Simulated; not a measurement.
# C3H7B (SMILES C=CBC) at B3LYP/6-31G(d) (spherical functions)

Aim: the electronic atomisation energy of C3H7B at B3LYP/6-31G* (spherical functions), from 4 runs. 

The calculation is run with an electronic-structure code.

50 further runs of the same task are left out: 50 set aside as unsound or not needed.

**1. Starting point**

C3H7B has 11 atoms, charge 0, and is taken as a singlet. As SMILES, `C=CBC`. The shape is that of a PBE0-D4/def2-TZVP optimisation. This is one conformer, not always the lowest.

Bond lengths: C1–C2 1.337 Å, C2–B3 1.544 Å, B3–C4 1.560 Å, C1–H5 1.087 Å, C1–H6 1.087 Å, C2–H7 1.091 Å, B3–H8 1.203 Å, C4–H9 1.098 Å, C4–H10 1.090 Å, C4–H11 1.098 Å. Some angles: C1–C2–B3 121.1°, C2–B3–C4 121.9°, C1–C2–H7 117.6°, B3–C2–H7 121.2°, C2–C1–H5 123.0°, C2–C1–H6 120.6°, C2–B3–H8 116.7°, C4–B3–H8 121.5°, B3–C4–H9 109.7°, B3–C4–H10 115.5°.

**2. The energy at B3LYP/6-31G(d) (spherical functions)**

File molecule.yaml:

```yaml
crystal:
  periodic: [false, false, false]
  atoms:
    - symbol: C
      position_ang: [-1.811200, 0.396800, 0.970100]
    - symbol: C
      position_ang: [-0.942800, -0.124700, 0.097600]
    - symbol: B
      position_ang: [0.556800, 0.239600, 0.148600]
    - symbol: C
      position_ang: [1.587000, -0.368900, -0.853000]
    - symbol: H
      position_ang: [-2.871700, 0.158400, 0.964800]
    - symbol: H
      position_ang: [-1.475800, 1.092700, 1.734300]
    - symbol: H
      position_ang: [-1.331100, -0.818800, -0.648500]
    - symbol: H
      position_ang: [0.894500, 1.017600, 1.001800]
    - symbol: H
      position_ang: [1.279900, -0.144300, -1.882900]
    - symbol: H
      position_ang: [2.618100, -0.040700, -0.722200]
    - symbol: H
      position_ang: [1.561700, -1.464800, -0.790200]
basis:
  gaussian:
    orbitals: 6-31G_st_-spherical.json
hamiltonian:
  xc: {name: B3LYP}
accuracy: high
output: {orbitals: {seedname: orbitals}}
```

The basis set 6-31G* is read from a file made from the Basis Set Exchange's data (not shown).

Run with:

```bash
$ dft run molecule.yaml --threads 1 --pin off --max-ram 3480MiB --events-out events.jsonl --progress --plain --runs-dir runs
```

What it wrote:

```text
Warning: RAYON_NUM_THREADS=1 ignored (pool sized by the plan → 1); use --threads N
Functional definition: B3LYP
  name "B3LYP"
  parameter a0 = 0.2
  parameter ax = 0.72
  parameter ac = 0.81
  exchange = (1 - a0 - ax)*slater_x + ax*b88_x + a0*exact_x
  correlation = (1 - ac)*vwn_rpa_c + ac*lyp_c
1762 factors; integrals over basis functions are off by at most 4.1e-9 eV
mean field evaluation 1: about -3894.2867 eV, gradient 5.1e1 eV
mean field evaluation 2: about -3893.2562 eV, gradient 5.4e1 eV
mean field evaluation 4: about -3900.9423 eV, gradient 3.2e0 eV
mean field evaluation 8: about -3900.9564 eV, gradient 9.4e-2 eV
mean field evaluation 16: about -3900.9564 eV, gradient 2.4e-6 eV
mean field -3900.95643441 eV, -143.3575048013 hartree, gradient 1.2e-8 eV, S^2 0.000000; 0 other end points of the search recorded, 0 dependent functions left out
reference -3900.95647050 eV, -143.3575061277 hartree; 15, 15 occupied and 55, 55 virtual orbitals, 1762 factors
Total energy: -3900.95647050 eV, -143.3575061277 hartree
```

Run time: 5.4 s. Hardware: 1 thread of Arm Neoverse V1, shared host; peak memory 0.21 GiB.

**3. The B atom, same level**

File in.yaml:

```yaml
crystal:
  periodic: [false, false, false]
  atoms:
    - symbol: B
      position_ang: [0.000000, 0.000000, 0.000000]
basis:
  gaussian: {orbitals: 6-31G_st_-spherical.json}
hamiltonian: {xc: {name: B3LYP}}
accuracy: high
magnetization: {spin_polarized: true, initial_magnetization: 1}
```

The basis set 6-31G* is read from a file made from the Basis Set Exchange's data (not shown).

Run with:

```bash
$ dft run in.yaml --threads 1 --pin off --max-ram 3480MiB --events-out events.jsonl --progress --plain --runs-dir runs
```

What it wrote:

```text
Warning: RAYON_NUM_THREADS=1 ignored (pool sized by the plan → 1); use --threads N
Functional definition: B3LYP
  name "B3LYP"
  parameter a0 = 0.2
  parameter ax = 0.72
  parameter ac = 0.81
  exchange = (1 - a0 - ax)*slater_x + ax*b88_x + a0*exact_x
  correlation = (1 - ac)*vwn_rpa_c + ac*lyp_c
96 factors; integrals over basis functions are off by at most 1.6e-9 eV
mean field evaluation 1: about -670.8243 eV, gradient 2.4e0 eV
mean field evaluation 2: about -670.8673 eV, gradient 4.0e-1 eV
mean field evaluation 4: about -670.8638 eV, gradient 3.8e-1 eV
mean field evaluation 8: about -670.8650 eV, gradient 2.7e-4 eV
mean field evaluation 16: about -670.8650 eV, gradient 2.6e-7 eV
mean field -670.86501431 eV, -24.6538345473 hartree, gradient 5.6e-8 eV, S^2 0.751604; 0 other end points of the search recorded, 0 dependent functions left out
reference -670.86503643 eV, -24.6538353600 hartree; 3, 2 occupied and 11, 12 virtual orbitals, 96 factors
Total energy: -670.86503643 eV, -24.6538353600 hartree
```

It took 0.4 s on 1 thread of Arm Neoverse V1, shared host.

**4. The C atom**

File in.yaml:

```yaml
crystal:
  periodic: [false, false, false]
  atoms:
    - symbol: C
      position_ang: [0.000000, 0.000000, 0.000000]
basis:
  gaussian: {orbitals: 6-31G_st_-spherical.json}
magnetization: {spin_polarized: true, initial_magnetization: 2}
hamiltonian: {xc: {name: B3LYP}}
accuracy: high
```

The basis set 6-31G* is read from a file made from the Basis Set Exchange's data (not shown).

Run the same way, it converges to -37.84469 Eh (log not shown).

**5. The H atom at the same level**

File job.yaml:

```yaml
crystal:
  periodic: [false, false, false]
  atoms:
    - {symbol: H, position_ang: [0.000000, 0.000000, 0.000000]}
basis:
  gaussian:
    orbitals: "6-31G*"
magnetization:
  spin_polarized: true
  initial_magnetization: 1
hamiltonian:
  xc: {name: B3LYP}
accuracy: high
```

Run with:

```bash
$ dft run job.yaml --threads 1 --pin off --max-ram 3480MiB --events-out events.jsonl --progress --plain --runs-dir runs
```

What it wrote:

```text
Warning: RAYON_NUM_THREADS=1 ignored (pool sized by the plan → 1); use --threads N
Functional definition: B3LYP
  name "B3LYP"
  parameter a0 = 0.2
  parameter ax = 0.72
  parameter ac = 0.81
  exchange = (1 - a0 - ax)*slater_x + ax*b88_x + a0*exact_x
  correlation = (1 - ac)*vwn_rpa_c + ac*lyp_c
3 factors; integrals over basis functions are off by at most 5.4e-10 eV
mean field evaluation 1: about -13.6135 eV, gradient 2.1e-1 eV
mean field evaluation 2: about -13.6127 eV, gradient 2.0e-1 eV
mean field evaluation 4: about -13.6131 eV, gradient 4.2e-7 eV
mean field evaluation 8: about -13.6131 eV, gradient 8.0e-10 eV
mean field -13.61309805 eV, -0.5002721262 hartree, gradient 8.6e-9 eV, S^2 0.750000; 0 other end points of the search recorded, 0 dependent functions left out
reference -13.61311596 eV, -0.5002727842 hartree; 1, 0 occupied and 1, 2 virtual orbitals, 3 factors
Total energy: -13.61311596 eV, -0.5002727842 hartree
```

Run time: 0.12 s. Hardware: 1 thread of Arm Neoverse V1, shared host.

**6. Outcome**

At B3LYP/6-31G* (spherical functions):

| quantity | value |
| --- | --- |
| molecule: total energy | -143.35751 Eh |
| molecule: HOMO energy | -7.67 eV |
| molecule: LUMO energy | -1.41 eV |
| molecule: HOMO–LUMO gap | 6.25 eV |
| B atom: total energy | -24.65384 Eh |
| B atom: ⟨S²⟩ | 0.752 |
| C atom: total energy | -37.84469 Eh |
| C atom: ⟨S²⟩ | 2.002 |
| H atom: total energy | -0.50027 Eh |
| H atom: ⟨S²⟩ | 0.750 |
| electronic atomisation energy | 45.380 eV |

Taking the molecule apart into free atoms costs 45.38 eV (1046 kcal/mol), before zero-point energy and without spin-orbit coupling.
